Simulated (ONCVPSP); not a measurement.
# Changing the settings of an ONCV potential for Sc

Aim: generate and test one potential in full, then change one design choice at a time and see what happens to hardness, ghosts and transferability.

The numbers are computed with ONCVPSP 4.0.1 (LDA (Perdew-Zunger), scalar-relativistic, spin-unpolarised reference atom).

### Step 1. Starting point

Typed settings, in words:

```json
{
 "element": "scandium (Sc, Z = 21)",
 "type": "optimised norm-conserving Vanderbilt (ONCV)",
 "frozen core": "[Ar]",
 "valence charge": "3",
 "reference configuration": "3d1 4s1 (charge +1)",
 "partial waves": "4s: rc 2.85 bohr, ncon 4, nbas 7, qcut 2 1/bohr, 2 projectors, debl 2.6 Ha; p scattering state at 0.27 Ha: rc 2.55 bohr, ncon 4, nbas 7, qcut 3.6 1/bohr, 2 projectors, debl 4 Ha; 3d: rc 1.75 bohr, ncon 4, nbas 9, qcut 10.2 1/bohr, 2 projectors, debl 0.3 Ha",
 "local potential": "polynomial inside 1.10 bohr (lpopt 5, dvloc0 2 Ha)",
 "core correction": "not asked for"
}
```

The outer shells as boxes (Hund's rule for the drawing; the calculation is spin-unpolarised):

```
[Ar] core
3d [↑ ][  ][  ][  ][  ]
4s [↑ ]
```

The nodes and maxima of the atom's own shells, from an earlier all-electron run, set the scale for the radii.

All-electron outer shells of the reference configuration (LDA (Perdew-Zunger), scalar-relativistic, ld1.x):

```json
{"shell": "3p", "level (eV)": "-40.63", "outermost node (bohr)": "0.39", "outermost maximum (bohr)": "0.97"}
{"shell": "3d", "level (eV)": "-10.23", "outermost node (bohr)": "–", "outermost maximum (bohr)": "1.08"}
{"shell": "4s", "level (eV)": "-9.96", "outermost node (bohr)": "1.32", "outermost maximum (bohr)": "2.91"}
{"shell": "4p", "level (eV)": "-6.47", "outermost node (bohr)": "1.47", "outermost maximum (bohr)": "3.51"}
```

### Step 2. Generation of the first potential

File Sc.dat:

```
# ATOM AND REFERENCE CONFIGURATION
# atsym  z   nc   nv     iexc    psfile
  Sc 21.00    5    2        3      upf
#
#   n    l    f
    1    0    2.00
    2    0    2.00
    2    1    6.00
    3    0    2.00
    3    1    6.00
    3    2    1.00
    4    0    1.00
#
# PSEUDOPOTENTIAL AND OPTIMIZATION
# lmax
    2
#
#   l,   rc,      ep,       ncon, nbas, qcut
    0    2.85    0.00    4    7    2.00
    1    2.55    0.27    4    7    3.60
    2    1.75    0.00    4    9   10.20
#
# LOCAL POTENTIAL
# lloc, lpopt,  rc(5),   dvloc0
    4    5    1.10    2.00
#
# VANDERBILT-KLEINMAN-BYLANDER PROJECTORs
# l, nproj, debl
    0    2    2.60
    1    2    4.00
    2    2    0.30
#
# MODEL CORE CHARGE
# icmod, fcfact, rcfact
    0    0.00    0.00
#
# LOG DERIVATIVE ANALYSIS
# epsh1, epsh2, depsh
   -2.00    5.00    0.02
#
# OUTPUT GRID
# rlmax, drl
    6.00    0.01
#
# TEST CONFIGURATIONS
# ncnf
    4
# nvcnf
#   n    l    f
    2
    3    2    1.00
    4    0    2.00
#
    2
    3    2    1.00
    4    0    0.00
#
    2
    3    2    1.00
    4    0    1.50
#
    3
    3    2    1.00
    4    0    0.00
    4    1    2.00
#
```

On the command line:

```console
oncvpsp.x < Sc.dat > Sc.out
```

What the program wrote to Sc.out (without the consistency checks and plot data):

```text
ONCVPSP  (Optimized Norm-Conservinng Vanderbilt PSeudopotential)
scalar-relativistic version 4.0.1

#   n    l    f        energy (Ha)
    1    0    2.00    -1.6141671E+02
    2    0    2.00    -1.7641622E+01
    2    1    6.00    -1.4520933E+01
    3    0    2.00    -2.2706995E+00
    3    1    6.00    -1.4932637E+00
    3    2    1.00    -3.7589082E-01
    4    0    1.00    -3.6600463E-01

Reference configufation results
  iterations    24
  all-electron total energy (Ha)   -7.62057511D+02

Begin loop to  construct optimized pseudo wave functions
and semi-local pseudopoentials for all angular momenta

   Wellstate for l =  0  n =  7
     eigenvalue =   2.2340
     asymptotic potential =   2.7340
     half-point radius =  5.2611

Calculating optimized projector #   1

 for l=   0

    Fraction of norm inside rc  0.367009
    Optimizing pswf for qcut=   1.99 a_B^-1,  ecut=   1.99 Ha
    Residual kinetic energy error=  3.37D-03 Ha

    Energy error per electron        Cutoff
         Ha          eV             Ha
         0.01000     0.27211        1.42
         0.00100     0.02721        3.73
         0.00010     0.00272       11.83
         0.00001     0.00027       14.65

Calculating optimized projector #   2

 for l=   0

    Fraction of norm inside rc  0.144798
    Optimizing pswf for qcut=   1.99 a_B^-1,  ecut=   1.99 Ha
    Residual kinetic energy error=  2.70D-01 Ha

    Energy error per electron        Cutoff
         Ha          eV             Ha
         0.01000     0.27211        7.76
         0.00100     0.02721       17.59
         0.00010     0.00272       20.85
         0.00001     0.00027       23.33

WARNING wellstate: moderately localized bound state found for n= 4 l=  1
WARNING scattering state with energy  0.05000000
WARNING will be used for the first projector

   Wellstate for l =  1  n =  5
     eigenvalue =   0.0500
     asymptotic potential =   0.5500
     half-point radius = 10.0979

   Wellstate for l =  1  n =  7
     eigenvalue =   4.0500
     asymptotic potential =   4.5500
     half-point radius =  4.1480

Calculating optimized projector #   1

 for l=   1

    Fraction of norm inside rc  0.103625
    Optimizing pswf for qcut=   3.59 a_B^-1,  ecut=   6.46 Ha
    Residual kinetic energy error=  2.65D-04 Ha

    Energy error per electron        Cutoff
         Ha          eV             Ha
         0.01000     0.27211        0.87
         0.00100     0.02721        2.75
         0.00010     0.00272       15.51
         0.00001     0.00027       22.81

Calculating optimized projector #   2

 for l=   1

    Fraction of norm inside rc  0.151718
    Optimizing pswf for qcut=   3.59 a_B^-1,  ecut=   6.46 Ha
    Residual kinetic energy error=  4.84D-02 Ha

    Energy error per electron        Cutoff
         Ha          eV             Ha
         0.01000     0.27211       10.45
         0.00100     0.02721       25.33
         0.00010     0.00272       32.58
         0.00001     0.00027       45.18

WARNING wellstate: negative energy specified for n= 4 l=  2
WARNING scattering state with energy  0.25000000
WARNING will be used for the first projector

   Wellstate for l =  2  n =  4
     eigenvalue =   0.2500
     asymptotic potential =   0.7500
     half-point radius =  4.3844

Calculating optimized projector #   1

 for l=   2

    Fraction of norm inside rc  0.615784
    Optimizing pswf for qcut=  10.19 a_B^-1,  ecut=  51.92 Ha
    Residual kinetic energy error=  1.53D-08 Ha

    Energy error per electron        Cutoff
         Ha          eV             Ha
         0.01000     0.27211       25.87
         0.00100     0.02721       32.72
         0.00010     0.00272       38.24
         0.00001     0.00027       42.71

Calculating optimized projector #   2

 for l=   2

    Fraction of norm inside rc  0.158509
    Optimizing pswf for qcut=  10.19 a_B^-1,  ecut=  51.92 Ha
    Residual kinetic energy error=  2.60D-08 Ha

    Energy error per electron        Cutoff
         Ha          eV             Ha
         0.01000     0.27211       24.71
         0.00100     0.02721       32.25
         0.00010     0.00272       38.25
         0.00001     0.00027       43.12

Construct Vanderbilt / Kleinmman-Bylander projectors

B matrix Hermiticity error, ll=   0
   1   2    5.9715E-05

  Orthonormal projector coefficients  6.6858E+00  8.4379E-01

B matrix Hermiticity error, ll=   1
   1   2   -5.7358E-05

  Orthonormal projector coefficients  5.2351E+00  9.4375E-01

B matrix Hermiticity error, ll=   2
   1   2    3.7684E-05

  Orthonormal projector coefficients -4.6917E+00 -1.0968E+00

Pseudoatom total energy   -1.353370

Diagnostic tests using Vanderbilt-Kleinman-Bylander pseudopotentials
  1 or more projectors used as specified by nproj input data

   l    rcore       rmatch      e in        delta e   norm test  slope test

   0   2.8562947   2.9430180  -0.3660046  -0.0000003   1.0000320   1.0000753
   0   2.8562947   2.9430180   2.2339954   0.0000316   1.0000895   1.0000895

   1   2.5647165   2.6425868   0.0500000   0.0000026   1.0000253   1.0000253
   1   2.5647165   2.6425868   4.0500000   0.0000735   1.0000489   1.0000489

   2   1.7594081   1.8128275  -0.3758908   0.0000001   1.0000465   1.0000475
   2   1.7594081   1.8128275   0.2500000  -0.0000008   1.0001241   1.0001241

 Testing for bound ghosts
   n   l    E NL Schr. Eq   E Basis Diag.   E Cutoff

       0                       -0.643138     22.86  WARNING - GHOST(-)
   1   0       -0.366005       -0.365153     22.86

   2   1       -0.239478       -0.228908     33.50

   3   2       -0.375891       -0.371145    143.04

 Testing for highly-localized positive-energy ghosts
       l    <radius>/rc     E Basis Diag.   E Cutoff

       1        0.747704        3.339822     33.50  WARNING - GHOST(+)

Test configuration 0

   n   l     f        eae           eps        diff
   1   0  2.0000 -161.41670599
   2   0  2.0000  -17.64162224
   2   1  6.0000  -14.52093261
   3   0  2.0000   -2.27069954
   3   1  6.0000   -1.49326369
   3   2  1.0000   -0.37589082   -0.37589069    1.29D-07
   4   0  1.0000   -0.36600463   -0.36600497   -3.49D-07

    Total energies and differences
      AE_ref= -7.62057511D+02  AE_tst= -7.62057511D+02  dif=  0.00D+00
      PS_ref= -1.35336998D+00  PS_tst= -1.35336998D+00  dif=  0.00D+00
      PSP excitation error=  0.00D+00

Test configuration 1

psatom: WARNING lschvkbb convergence error n,l,iter=   1   0  46
ea(ii),et,emin,emax -1.892616E-01 -2.081878E-01 -2.081878E-01 -2.081878E-01
run_config: WARNING for fully non-local PS atom, stg. 1
 WARNING no output for configuration 2

Test configuration 2

   n   l     f        eae           eps        diff
   1   0  2.0000 -161.73267627
   2   0  2.0000  -17.95183583
   2   1  6.0000  -14.83162891
   3   0  2.0000   -2.57823434
   3   1  6.0000   -1.79947683
   3   2  1.0000   -0.66616502   -0.65960990    6.56D-03

    Total energies and differences
      AE_ref= -7.62057511D+02  AE_tst= -7.61581201D+02  dif=  4.76D-01
      PS_ref= -1.35336998D+00  PS_tst= -8.80560637D-01  dif=  4.73D-01
      PSP excitation error=  3.50D-03

Test configuration 3

   n   l     f        eae           eps        diff
   1   0  2.0000 -161.27704546
   2   0  2.0000  -17.50415788
   2   1  6.0000  -14.38327855
   3   0  2.0000   -2.13372574
   3   1  6.0000   -1.35657004
   3   2  1.0000   -0.24480700   -0.24510825   -3.01D-04
   4   0  1.5000   -0.25859993   -0.25937672   -7.77D-04

    Total energies and differences
      AE_ref= -7.62057511D+02  AE_tst= -7.62213425D+02  dif= -1.56D-01
      PS_ref= -1.35336998D+00  PS_tst= -1.50953561D+00  dif= -1.56D-01
      PSP excitation error=  2.51D-04

Test configuration 4

   n   l     f        eae           eps        diff
   1   0  2.0000 -161.24473928
   2   0  2.0000  -17.47143447
   2   1  6.0000  -14.35036242
   3   0  2.0000   -2.10163933
   3   1  6.0000   -1.32384953
   3   2  1.0000   -0.20615320   -0.20707146   -9.18D-04
   4   1  2.0000   -0.09416979   -0.09501768   -8.48D-04

    Total energies and differences
      AE_ref= -7.62057511D+02  AE_tst= -7.62103092D+02  dif= -4.56D-02
      PS_ref= -1.35336998D+00  PS_tst= -1.40174141D+00  dif= -4.84D-02
      PSP excitation error=  2.79D-03
```

Wall time 4.7 s (1 thread, shared host).

The projector energies used in the p channel were 0.050, 4.050 Ha; the program set a typed value aside. The projector energies used in the d channel were -0.376, 0.250 Ha; the program set a typed value aside.

Partial waves on a coarse radial grid (AE all-electron, PS pseudo):

```
r (bohr)   3d AE   3d PS    4s AE   4s PS
   0.143  0.0570  0.0136   0.1007  0.0105
   0.285  0.2201  0.0952   0.1540  0.0231
   0.428  0.4006  0.2622  -0.0204  0.0395
   0.570  0.5467  0.4681  -0.1925  0.0599
   0.713  0.6483  0.6471  -0.2829  0.0844
   0.855  0.7076  0.7525  -0.2884  0.1119
   0.998  0.7341  0.7842  -0.2321  0.1423
   1.140  0.7369  0.7694  -0.1399  0.1752
   1.283  0.7238  0.7374  -0.0303  0.2119
   1.425  0.7003  0.7038   0.0817  0.2527
   1.568  0.6703  0.6706   0.1891  0.2988
   1.710  0.6367  0.6367   0.2854  0.3489
   1.853  0.6010  0.6010   0.3697  0.4017
   1.995  0.5650  0.5650   0.4400  0.4535
   2.138  0.5290  0.5290   0.4973  0.5017
   2.280  0.4942  0.4941   0.5417  0.5426
   2.423  0.4603  0.4603   0.5748  0.5748
   2.565  0.4281  0.4281   0.5974  0.5973
   2.708  0.3973  0.3973   0.6110  0.6110
   2.850  0.3683  0.3683   0.6166  0.6166
   2.992  0.3409  0.3409   0.6155  0.6155
   3.135  0.3149  0.3149   0.6086  0.6086
   3.278  0.2905  0.2905   0.5969  0.5969
   3.420  0.2677  0.2677   0.5814  0.5814
   3.563  0.2463  0.2463   0.5627  0.5627
   3.705  0.2265  0.2265   0.5417  0.5417
```

### Step 3. The configuration tests of the same run

1 test gave no usable energy difference (3d1 4s2).

Energies count from the reference configuration 3d1 4s1; the error is all-electron less pseudo.

| valence configuration | charge | ΔE all-electron (eV) | error AE − PS (meV) |
| --- | --- | --- | --- |
| 3d1 4s0 | +2 | 12.961 | +95 |
| 3d1 4s1.5 | +0.5 | -4.243 | +6.8 |
| 3d1 4s0 4p2 | 0 | -1.240 | +76 |

### Step 4. Does it scatter like the atom?

Taken from the files of the generation run. The phase is arctan(r·R′/R) of the radial function R, unwrapped, with energies in Ha. A pole is an energy at which the radial function vanishes at the test radius. The pseudo phase is shifted by a multiple of π to meet the all-electron one at the reference energy. Levels narrower than the energy grid can be missing from the poles. Where the grid stepped over a known ghost or core level, its pole and its step of π were put in at the level's energy. The last column is the largest difference on the grid between −0.5 and +0.5 Ha.

| channel | radius (bohr) | reference (Ha) | poles AE | poles PS | window around the reference with phases within 0.05 rad (Ha) | largest difference near zero (rad) |
| --- | --- | --- | --- | --- | --- | --- |
| s | 2.89 | -0.37 | 0.60, 4.15 | -0.64, 0.59, 3.74 | -0.6 to 3.9 | 0.001 |
| p | 2.60 | 0.05 | -1.45, 1.54 | 1.31, 3.42 | -0.3 to 1.5 | 0.050 |
| d | 1.78 | -0.38 | 0.33 | 0.33 | the whole range | 0.000 |

Phases (rad) along the scan:

```
E (Ha)    p AE     p PS    s AE    s PS
 -1.98   1.232   -1.838   1.323   4.447
 -1.62   0.756   -1.880   1.261   4.390
 -1.26  -1.802   -1.944   1.156   4.284
 -0.90  -1.980   -2.058   0.898   4.013
 -0.54  -2.252   -2.313  -0.105  -0.087
 -0.18  -3.037   -3.061  -1.154  -1.153
  0.18  -4.062   -4.066  -1.432  -1.432
  0.54  -4.426   -4.445  -1.556  -1.556
  0.90  -4.576   -4.605  -1.645  -1.647
  1.26  -4.661   -4.701  -1.749  -1.753
  1.62  -4.725   -4.779  -1.958  -1.965
  1.98  -4.784   -4.864  -2.941  -2.951
  2.34  -4.854   -4.998  -4.245  -4.246
  2.70  -4.968   -5.359  -4.497  -4.501
  3.06  -5.260   -6.894  -4.591  -4.600
  3.42  -6.534   -7.851  -4.644  -4.662
  3.78  -7.421  -10.530  -4.681  -4.719
  4.14  -7.627  -10.768  -4.712  -4.819
  4.50  -7.713  -10.851  -4.741  -6.537
  4.86  -7.763  -10.899  -4.773  -7.707
```

### Step 5. Convergence and ghost test

Read off the output, the cutoffs (Ha) at which the residual kinetic energy of the hardest occupied pseudo-wave falls to 1 and 0.1 mHa per electron: 33 Ha and 38 Ha.

The program's own ghost test: GHOST(-) flagged for s at -17.5 eV; GHOST(+) flagged for p at 90.9 eV.

Cutoff (Ha) at which the first wave of each channel reaches a given error (Ha per electron):

```
  error     s     p     d
1.0e-02   1.4   0.9  25.9
3.2e-03   2.0   1.2  29.5
1.0e-03   3.7   2.8  32.7
3.2e-04   8.6   6.1  35.7
1.0e-04  11.8  15.5  38.2
3.2e-05  13.4  20.5  40.7
1.0e-05  14.7  22.8  42.7
```

[end of part 1 of 2]
